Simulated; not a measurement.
**SiO (SMILES O=[Si]) at B3LYP/STO-3G**

Aim: the electronic atomisation energy of SiO at B3LYP/STO-3G, from 3 runs. 

The results are computed with an electronic-structure code.

55 further runs of the same task are left out: 15 that didn't finish, 40 set aside as unsound or not needed.

**1. The structure to begin with**

The species is SiO (2 atoms), meant as a singlet with charge 0. SMILES: `O=[Si]`. The shape is that of a PBE0-D4/def2-TZVP optimisation.

Bond lengths: O1–Si2 1.509 Å.

**2. The energy at B3LYP/STO-3G**

Input file input.yaml:

```yaml
crystal:
  periodic: [false, false, false]
  atoms:
    - {symbol: O, position_ang: [-0.640700, 0.231500, -0.324000]}
    - {symbol: Si, position_ang: [0.640700, -0.231500, 0.324000]}
basis:
  gaussian: {orbitals: STO-3G}
hamiltonian: {xc: {name: B3LYP}}
accuracy: high
```

Run with:

```sh
dft run input.yaml --threads 1 --pin off --max-ram 2610MiB --events-out events.jsonl --progress --plain --runs-dir runs
```

Log:

```text
Warning: RAYON_NUM_THREADS=1 ignored (pool sized by the plan → 1); use --threads N
Functional definition: B3LYP
  name "B3LYP"
  parameter a0 = 0.2
  parameter ax = 0.72
  parameter ac = 0.81
  exchange = (1 - a0 - ax)*slater_x + ax*b88_x + a0*exact_x
  correlation = (1 - ac)*vwn_rpa_c + ac*lyp_c
224 factors; integrals over basis functions are off by at most 2.4e-8 eV
mean field evaluation 1: about -9798.4098 eV, gradient 3.6e1 eV
mean field evaluation 2: about -9730.9135 eV, gradient 1.4e2 eV
mean field evaluation 4: about -9803.7518 eV, gradient 1.3e0 eV
mean field evaluation 8: about -9803.7445 eV, gradient 4.8e-1 eV
mean field evaluation 16: about -9803.7451 eV, gradient 1.2e-7 eV
mean field -9803.74514721 eV, -360.2809889428 hartree, gradient 1.9e-9 eV, S^2 0.000000; 0 other end points of the search recorded, 0 dependent functions left out
reference -9803.74516650 eV, -360.2809896519 hartree; 11, 11 occupied and 3, 3 virtual orbitals, 224 factors
Total energy: -9803.74516650 eV, -360.2809896519 hartree
```

Run time: 0.52 s. Hardware: 1 thread of Arm Neoverse V1, shared host.

**3. The O atom, same level**

Input file run.yaml:

```yaml
basis:
  gaussian: {orbitals: STO-3G}
crystal:
  periodic: [false, false, false]
  atoms:
    - {symbol: O, position_ang: [0.000000, 0.000000, 0.000000]}
magnetization: {spin_polarized: true, initial_magnetization: 2}
hamiltonian: {xc: {name: B3LYP}}
accuracy: high
```

Run the same way, it converges to -74.03486 Eh (log not shown).

**4. The Si atom, same level**

Input file in.yaml:

```yaml
basis:
  gaussian: {orbitals: STO-3G}
crystal:
  periodic: [false, false, false]
  atoms:
    - {symbol: Si, position_ang: [0.000000, 0.000000, 0.000000]}
magnetization: {spin_polarized: true, initial_magnetization: 2}
hamiltonian: {xc: {name: B3LYP}}
accuracy: high
```

Run the same way, it converges to -285.94209 Eh (log not shown).

**5. Summary of results**

Level: B3LYP/STO-3G.

| quantity | value |
| --- | --- |
| molecule: total energy | -360.28099 Eh |
| O atom: total energy | -74.03486 Eh |
| O atom: ⟨S²⟩ | 2.000 |
| Si atom: total energy | -285.94209 Eh |
| Si atom: ⟨S²⟩ | 2.000 |
| electronic atomisation energy | 8.273 eV |

Taking the molecule apart into free atoms costs 8.27 eV (191 kcal/mol), before zero-point energy and without spin-orbit coupling. In a minimal basis such a difference can be off by several eV, whatever the method.
